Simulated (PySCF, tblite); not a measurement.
# C6H11AlO: geometry, infrared bands and NMR shifts

Wanted: the infrared bands and NMR shifts of C6H11AlO (`CC#C[C@H](C)[AlH][O]C`), by calculation.

Programs: tblite 0.8.0 and PySCF 2.14.0, with density-fitted response routines of our own. Each step states its level of theory. These are calculated values for one molecule in the gas phase, unless marked as measured. Atoms are numbered from 0 throughout.

## Step 1: The molecule as given

19 atoms, charge 0, multiplicity 1; geometry from: force field or distance geometry start.

Bonds of the start (Å): C0–C1 1.46, C1–C2 1.22, C2–C3 1.45, C3–C4 1.51, C3–Al5 2.00, Al5–O6 1.85, O6–C7 1.41, C0–H8 1.10, C0–H9 1.13, C0–H10 1.12, C3–H11 1.11, C4–H12 1.10, C4–H13 1.11, C4–H14 1.12, Al5–H15 1.61, C7–H16 1.11, C7–H17 1.09, C7–H18 1.09.

## Step 2: Optimising the geometry with GFN2-xTB

Job settings and geometry (Å):

```
{"job": {"kind": "relax", "xc": "GFN2-xTB", "basis": "xTB"}, "charge": 0, "multiplicity": 1}
C     -3.597200     1.278200    -0.365800
C     -2.389200     0.468500    -0.312000
C     -1.371700    -0.208400    -0.252700
C     -0.152700    -0.992300    -0.210600
C     -0.408800    -2.158300     0.715400
Al     1.329300     0.195100     0.413600
O      3.108700    -0.258900     0.151600
C      3.784200     0.826200    -0.449600
H     -4.461900     0.611500    -0.271000
H     -3.554400     2.023300     0.479300
H     -3.668200     1.844700    -1.325400
H      0.077600    -1.409000    -1.212100
H     -0.979800    -1.811100     1.591900
H      0.500900    -2.731900     0.976600
H     -1.076500    -2.861500     0.156500
H      1.034200     1.774400     0.269600
H      3.398700     1.760400     0.005400
H      4.860800     0.802800    -0.276400
H      3.556200     0.855600    -1.517100
```

Command:

```console
OMP_NUM_THREADS=1 python probes_run.py task.json out
```

This one command runs all jobs of the session in turn.

What it wrote:

```text
step      E/eV     max force
  0    -640.27872    2.354
  1    -640.40656    5.433
  2    -640.62581    1.328
  3    -640.69575    0.798
  4    -640.75584    0.737
  5    -640.80829    0.732
  6    -640.83821    0.460
  7    -640.85707    0.349
  8    -640.87297    0.293
  9    -640.88990    0.393
 10    -640.90834    0.363
 11    -640.92879    0.354
 12    -640.95593    0.426
 13    -640.99543    0.580
 14    -641.04859    0.691
 15    -641.10090    0.689
 16    -641.15149    0.587
 17    -641.19324    0.626
 18    -641.23778    1.056
 19    -641.29052    0.842
 20    -641.35146    0.636
 21    -641.37978    0.531
 22    -641.41499    0.506
 23    -641.44154    0.418
 24    -641.45836    0.372
 25    -641.46725    0.252
 26    -641.47257    0.159
 27    -641.47706    0.131
 28    -641.48051    0.188
 29    -641.48367    0.147
 30    -641.48537    0.091
 31    -641.48707    0.098
 32    -641.48936    0.128
 33    -641.49204    0.141
 34    -641.49421    0.107
 35    -641.49578    0.096
 36    -641.49740    0.097
 37    -641.49954    0.130
 38    -641.50191    0.117
 39    -641.50381    0.087
 40    -641.50501    0.062
 41    -641.50581    0.061
 42    -641.50647    0.060
 43    -641.50707    0.059
 44    -641.50770    0.056
 45    -641.50844    0.062
 46    -641.50931    0.063
 47    -641.51022    0.059
 48    -641.51098    0.072
 49    -641.51151    0.055
 50    -641.51187    0.043
 51    -641.51216    0.038
 52    -641.51241    0.041
 53    -641.51267    0.045
 54    -641.51292    0.037
 55    -641.51315    0.036
 56    -641.51339    0.036
 57    -641.51363    0.046
 58    -641.51387    0.038
 59    -641.51406    0.042
 60    -641.51423    0.039
 61    -641.51441    0.044
 62    -641.51464    0.054
 63    -641.51490    0.044
 64    -641.51515    0.037
 65    -641.51543    0.046
 66    -641.51583    0.070
 67    -641.51650    0.090
 68    -641.51755    0.098
 69    -641.51887    0.084
 70    -641.51998    0.070
 71    -641.52071    0.060
 72    -641.52121    0.056
 73    -641.52160    0.048
 74    -641.52199    0.043
 75    -641.52236    0.050
 76    -641.52271    0.044
 77    -641.52306    0.049
 78    -641.52345    0.055
 79    -641.52398    0.085
 80    -641.52479    0.107
 81    -641.52566    0.099
 82    -641.52635    0.066
 83    -641.52690    0.069
 84    -641.52735    0.065
 85    -641.52779    0.062
 86    -641.52829    0.043
 87    -641.52862    0.044
 88    -641.52883    0.048
 89    -641.52903    0.050
 90    -641.52933    0.050
 91    -641.52980    0.044
 92    -641.53048    0.055
 93    -641.53132    0.070
 94    -641.53227    0.083
 95    -641.53338    0.098
 96    -641.53501    0.102
 97    -641.53709    0.119
 98    -641.53872    0.151
 99    -641.53969    0.074
100    -641.54051    0.060
101    -641.54124    0.087
102    -641.54200    0.091
103    -641.54264    0.118
104    -641.54319    0.090
105    -641.54357    0.045
106    -641.54394    0.045
107    -641.54450    0.065
108    -641.54514    0.078
109    -641.54573    0.067
110    -641.54612    0.036
111    -641.54628    0.021
112    -641.54636    0.018
113    -641.54640    0.013
114    -641.54645    0.014
115    -641.54649    0.013
116    -641.54654    0.014
117    -641.54659    0.019
118    -641.54666    0.023
119    -641.54676    0.025
120    -641.54688    0.023
121    -641.54700    0.025
122    -641.54712    0.023
123    -641.54723    0.020
124    -641.54734    0.021
125    -641.54743    0.020
126    -641.54751    0.020
127    -641.54760    0.023
128    -641.54770    0.021
129    -641.54780    0.018
130    -641.54787    0.018
131    -641.54793    0.018
132    -641.54797    0.017
133    -641.54803    0.017
134    -641.54812    0.019
135    -641.54826    0.023
136    -641.54844    0.027
137    -641.54864    0.033
138    -641.54889    0.034
139    -641.54917    0.035
140    -641.54944    0.031
141    -641.54964    0.024
142    -641.54976    0.020
143    -641.54983    0.020
144    -641.54988    0.014
145    -641.54993    0.014
146    -641.54998    0.013
147    -641.55002    0.014
148    -641.55008    0.018
149    -641.55015    0.021
150    -641.55023    0.024
151    -641.55034    0.024
152    -641.55049    0.029
153    -641.55070    0.032
154    -641.55098    0.033
155    -641.55129    0.035
156    -641.55164    0.039
157    -641.55192    0.043
158    -641.55212    0.041
159    -641.55226    0.020
160    -641.55234    0.012
161    -641.55237    0.013
162    -641.55239    0.005
```

Relaxation path: (not every step is listed)

| step | energy from step 0 (eV) | largest force (eV/Å) |
| --- | --- | --- |
| 0 | 0.0000 | 2.3538 |
| 1 | -0.1278 | 5.4335 |
| 2 | -0.3471 | 1.3281 |
| 3 | -0.4170 | 0.7980 |
| 4 | -0.4771 | 0.7365 |
| 5 | -0.5296 | 0.7323 |
| 6 | -0.5595 | 0.4602 |
| 7 | -0.5784 | 0.3488 |
| 8 | -0.5942 | 0.2934 |
| 22 | -1.1363 | 0.5063 |
| 36 | -1.2187 | 0.0975 |
| 50 | -1.2332 | 0.0431 |
| 64 | -1.2364 | 0.0372 |
| 78 | -1.2447 | 0.0555 |
| 92 | -1.2518 | 0.0545 |
| 106 | -1.2652 | 0.0450 |
| 120 | -1.2682 | 0.0230 |
| 134 | -1.2694 | 0.0195 |
| 148 | -1.2714 | 0.0185 |
| 157 | -1.2732 | 0.0431 |
| 158 | -1.2734 | 0.0409 |
| 159 | -1.2735 | 0.0199 |
| 160 | -1.2736 | 0.0121 |
| 161 | -1.2736 | 0.0127 |
| 162 | -1.2737 | 0.0049 |

Close pairs (by a distance rule), those that changed most:

| bond | before (Å) | after (Å) | change (Å) |
| --- | --- | --- | --- |
| Al5–O6 | 1.855 | 1.648 | -0.207 |
| Al5–H15 | 1.613 | 1.531 | -0.082 |
| C0–H9 | 1.127 | 1.090 | -0.037 |
| C3–Al5 | 1.999 | 2.031 | +0.032 |
| C4–H14 | 1.119 | 1.091 | -0.028 |
| C3–C4 | 1.511 | 1.539 | +0.028 |
| C0–H10 | 1.117 | 1.090 | -0.027 |
| C1–C2 | 1.224 | 1.203 | -0.021 |

The end geometry stands in the next job.

## Step 3: Vibrational analysis with GFN2-xTB

Job settings and geometry (Å):

```
{"job": {"kind": "ir", "xc": "GFN2-xTB", "basis": "xTB"}, "charge": 0, "multiplicity": 1}
C     -3.821289     1.135903    -0.118733
C     -2.553956     0.445477    -0.254766
C     -1.533387    -0.178350    -0.383029
C     -0.275041    -0.884381    -0.500960
C     -0.124430    -1.987763     0.560953
Al     0.991400     0.694815    -0.331685
O      2.634174     0.601775    -0.248462
C      4.031573     0.576856    -0.172916
H     -4.637023     0.416604    -0.034962
H     -3.812793     1.764398     0.771896
H     -3.997294     1.765878    -0.990629
H     -0.247870    -1.362958    -1.492502
H     -0.279495    -1.582489     1.559809
H      0.876836    -2.417093     0.517333
H     -0.850505    -2.785877     0.398154
H      0.378132     2.095192    -0.252591
H      4.404295     1.550678     0.151159
H      4.353849    -0.183120     0.542753
H      4.453019     0.343704    -1.153532
```

What it wrote:

```text
mode    cm-1     km/mol
  1      23.2      0.03
  2      33.1      0.04
  3      36.5      1.09
  4      41.5      0.50
  5      98.7      0.46
  6     134.5      0.59
  7     156.2      0.82
  8     186.1      1.90
  9     205.1      1.09
 10     206.5      6.14
 11     235.7     14.16
 12     271.0      3.45
 13     311.9      7.46
 14     401.6     50.61
 15     457.6     51.09
 16     531.7     38.90
 17     601.3     46.81
 18     711.3    134.36
 19     748.4     32.87
 20     950.4     10.33
 21     998.4     12.59
 22    1022.1      7.47
 23    1029.8      8.49
 24    1067.6      3.80
 25    1106.5      4.38
 26    1139.7      0.62
 27    1142.5      0.33
 28    1193.3     58.48
 29    1210.9    285.27
 30    1275.3      3.94
 31    1391.3      0.77
 32    1399.8      0.27
 33    1416.0      0.86
 34    1461.8      4.15
 35    1463.1      3.97
 36    1479.4      2.85
 37    1480.8      3.34
 38    1491.2      2.16
 39    1499.1      3.29
 40    1839.4    269.41
 41    2371.5      0.70
 42    2830.5     38.86
 43    2958.8     36.84
 44    2962.5     32.71
 45    2974.4     48.64
 46    2984.1     41.12
 47    2988.5     45.02
 48    2996.5     26.25
 49    2996.9     40.46
 50    3005.0     38.12
 51    3015.2     22.59
```

Which atoms move in the most intense modes:

| cm⁻¹ | km/mol | atoms |
| --- | --- | --- |
| 402 | 50.6 | C2 31 %, H15 30 %, Al5 19 % |
| 458 | 51.1 | H15 28 %, C2 24 %, C4 12 %, Al5 11 % |
| 601 | 46.8 | H15 73 % |
| 711 | 134.4 | Al5 44 %, C7 21 %, H15 16 % |
| 1193 | 58.5 | H11 27 %, C2 20 %, C1 18 %, C3 10 % |
| 1211 | 285.3 | O6 61 %, C7 32 % |
| 1839 | 269.4 | H15 96 % |
| 2974 | 48.6 | H16 60 %, H17 19 %, H18 19 % |

## Step 4: Shielding tensors: PBE0/pcSseg-1

Settings changed since step 3:

```diff
@@ -1,2 +1,2 @@
-{"job": {"kind": "ir", "xc": "GFN2-xTB", "basis": "xTB"}, "charge": 0, "multiplicity": 1}
+{"job": {"kind": "nmr", "xc": "PBE0", "basis": "pcSseg-1"}, "charge": 0, "multiplicity": 1}
 C     -3.821289     1.135903    -0.118733
```

With the program's defaults for keys left out, this is: GIAO PBE0/pcSseg-1 NMR shielding, non-relativistic, gas phase.

What it wrote:

```text
coarse grid: 16048 points
cycle   1  E = -552.1537119009  dE =  7.865e-01  |g| = 8.134e-01  |ddm| = 4.218e+00
cycle   2  E = -551.9221551061  dE =  2.316e-01  |g| = 1.358e+00  |ddm| = 1.797e+00
cycle   3  E = -552.2826027277  dE = -3.604e-01  |g| = 1.751e-01  |ddm| = 1.196e+00
cycle   4  E = -552.2890094660  dE = -6.407e-03  |g| = 4.942e-02  |ddm| = 2.394e-01
cycle   5  E = -552.2896502697  dE = -6.408e-04  |g| = 1.084e-02  |ddm| = 7.006e-02
cycle   6  E = -552.2896647676  dE = -1.450e-05  |g| = 7.701e-03  |ddm| = 1.528e-02
cycle   7  E = -552.2896791510  dE = -1.438e-05  |g| = 1.693e-03  |ddm| = 6.930e-03
cycle   8  E = -552.2896797946  dE = -6.436e-07  |g| = 4.226e-04  |ddm| = 1.558e-03
final grid: 149440 points
cycle   9  E = -552.3489253411  dE = -2.969e-05  |g| = 1.140e-02  |ddm| = 4.343e-02
cycle  10  E = -552.3489013965  dE =  2.394e-05  |g| = 1.616e-02  |ddm| = 1.990e-02
cycle  11  E = -552.3489516809  dE = -5.028e-05  |g| = 2.220e-03  |ddm| = 1.147e-02
cycle  12  E = -552.3489527215  dE = -1.041e-06  |g| = 3.763e-04  |ddm| = 1.815e-03
cycle  13  E = -552.3489527461  dE = -2.461e-08  |g| = 2.117e-04  |ddm| = 4.724e-04
cycle  14  E = -552.3489527565  dE = -1.035e-08  |g| = 4.064e-05  |ddm| = 1.811e-04
cycle  15  E = -552.3489527568  dE = -3.636e-10  |g| = 1.056e-05  |ddm| = 5.012e-05
converged SCF energy = -552.3489527568

GIAO shielding tensors (ppm)
atom      isotropic    diamagn.    paramagn.     s11        s22        s33       span
  0 C      181.530     252.795     -71.265    173.652    174.866    196.071     22.420
  1 C      102.213     268.755    -166.542     21.434     28.080    257.126    235.692
  2 C       96.154     265.255    -169.100      4.068     12.630    271.765    267.696
  3 C      174.269     253.424     -79.155    162.827    176.349    183.630     20.803
  4 C      168.621     246.897     -78.276    154.030    165.555    186.278     32.247
  5 Al     416.610     798.024    -381.413    373.707    388.357    487.767    114.060
  6 O      279.877     405.725    -125.847    221.928    274.567    343.137    121.208
  7 C      129.780     237.413    -107.633    101.194    104.328    183.818     82.624
  8 H       29.662      27.021       2.642     24.224     28.046     36.717     12.493
  9 H       29.719      30.438      -0.718     24.456     28.251     36.451     11.995
 10 H       29.744      28.553       1.191     24.597     28.006     36.629     12.033
 11 H       30.023      32.370      -2.348     25.239     29.139     35.691     10.452
 12 H       30.672      31.431      -0.760     27.449     28.855     35.712      8.263
 13 H       30.481      31.096      -0.616     25.246     28.963     37.233     11.986
 14 H       30.050      29.736       0.314     25.586     27.956     36.608     11.022
 15 H       27.380      31.952      -4.572     23.298     26.711     32.132      8.834
 16 H       27.219      26.642       0.577     22.942     25.023     33.693     10.752
 17 H       27.373      27.912      -0.539     22.830     25.465     33.824     10.995
 18 H       27.384      26.942       0.442     23.030     25.112     34.010     10.980
```

It took 25 s on 1 thread of Intel Xeon 6975P-C, shared host; peak memory 0.87 GiB.

Shifts follow as δ = σ(reference) − σ, with reference shieldings (ppm) from runs at the same level and on the same kind of geometry: 1H TMS 31.72, 13C TMS 186.9, 17O H2O 336.1, 27Al AlH4- 490.0. The references are single molecules in the gas phase, so shifts against H2O, NH3, PH3, H3PO4 or CFCl3 are not on the usual liquid scales and can be off by tens of ppm. Shifts against hydride references such as AlH4− lie on their own scale. Atoms listed in one row are averaged.

| atoms | environment | σ (ppm) | δ (ppm) |
| --- | --- | --- | --- |
| C2 | alkyne carbon | 96.2 | 90.8 |
| C1 | alkyne carbon | 102.2 | 84.7 |
| C7 | methyl carbon bonded to O | 129.8 | 57.1 |
| C4 | methyl carbon | 168.6 | 18.3 |
| C3 | propargylic sp3 CH bonded to Al | 174.3 | 12.7 |
| C0 | propargylic methyl carbon | 181.5 | 5.4 |
| H16, H17, H18 | hydrogen on a methyl carbon bonded to O | 27.33 | 4.39 |
| H15 | hydrogen on an aluminium bonded to C, O | 27.38 | 4.34 |
| H8, H9, H10 | hydrogen on a propargylic methyl carbon | 29.71 | 2.01 |
| H11 | hydrogen on a propargylic sp3 CH bonded to Al | 30.02 | 1.69 |
| H12, H13, H14 | hydrogen on a methyl carbon | 30.40 | 1.32 |
| Al5 | aluminium bonded to C, O, H | 416.6 | 73.4 |
| O6 | oxygen bonded to C, Al | 279.9 | 56.2 |

The run also stored atomic charges by several schemes (e):

| atoms | Mulliken | IAO | Hirshfeld | ESP fit |
| --- | --- | --- | --- | --- |
| C0 | -0.19 | -0.43 | -0.10 | -0.52 |
| C1 | -0.31 | -0.08 | -0.07 | 0.05 |
| C2 | 0.06 | -0.08 | -0.08 | -0.28 |
| C3 | -0.68 | -0.46 | -0.15 | -0.07 |
| C4 | -0.21 | -0.40 | -0.12 | -0.22 |
| Al5 | 1.06 | 1.02 | 0.56 | 0.83 |
| O6 | -0.77 | -0.65 | -0.30 | -0.42 |
| C7 | 0.04 | -0.18 | -0.03 | -0.24 |

Mayer bond orders: C0–C1 1.22, C1–C2 2.58, C2–C3 0.96, C3–C4 1.04, C3–Al5 0.75, Al5–O6 0.96, O6–C7 0.88.

## Step 5: Results

| quantity | value |
| --- | --- |
| strongest single infrared mode (GFN2-xTB) | 1211 cm⁻¹, 285 km/mol |
| zero-point energy (GFN2-xTB) | 92.3 kcal/mol |
| 13C shifts against TMS (PBE0/pcSseg-1) | 90.8, 84.7, 57.1, 18.3, 12.7, 5.4 ppm |
| 1H shifts against TMS (PBE0/pcSseg-1, means over atoms taken as alike) | 4.39, 4.34, 2.01, 1.69, 1.32 ppm |
| 27Al shifts against AlH4- (PBE0/pcSseg-1) | 73.4 ppm |
| 17O shifts against H2O (PBE0/pcSseg-1) | 56.2 ppm |

**Reading.** Relaxing lowered the energy by 1.274 eV in 162 steps; the close pair that moved most is Al5–O6, from 1.855 to 1.648 Å. No mode is imaginary among the 51: a minimum at this level. The strongest single mode, at 1211 cm⁻¹, moves mainly O6 and C7. Unscaled tight-binding wavenumbers are off by several per cent, some by more. Its intensities can rank the bands wrongly. H16, H17, H18 (mean) (hydrogen on a methyl carbon bonded to O) lies farthest downfield among hydrogen, at 4.39 ppm; its carbon carries O, which withdraws density. At PBE0/pcSseg-1: The largest span, 268 ppm, is at C2, where the paramagnetic term is -169 ppm.
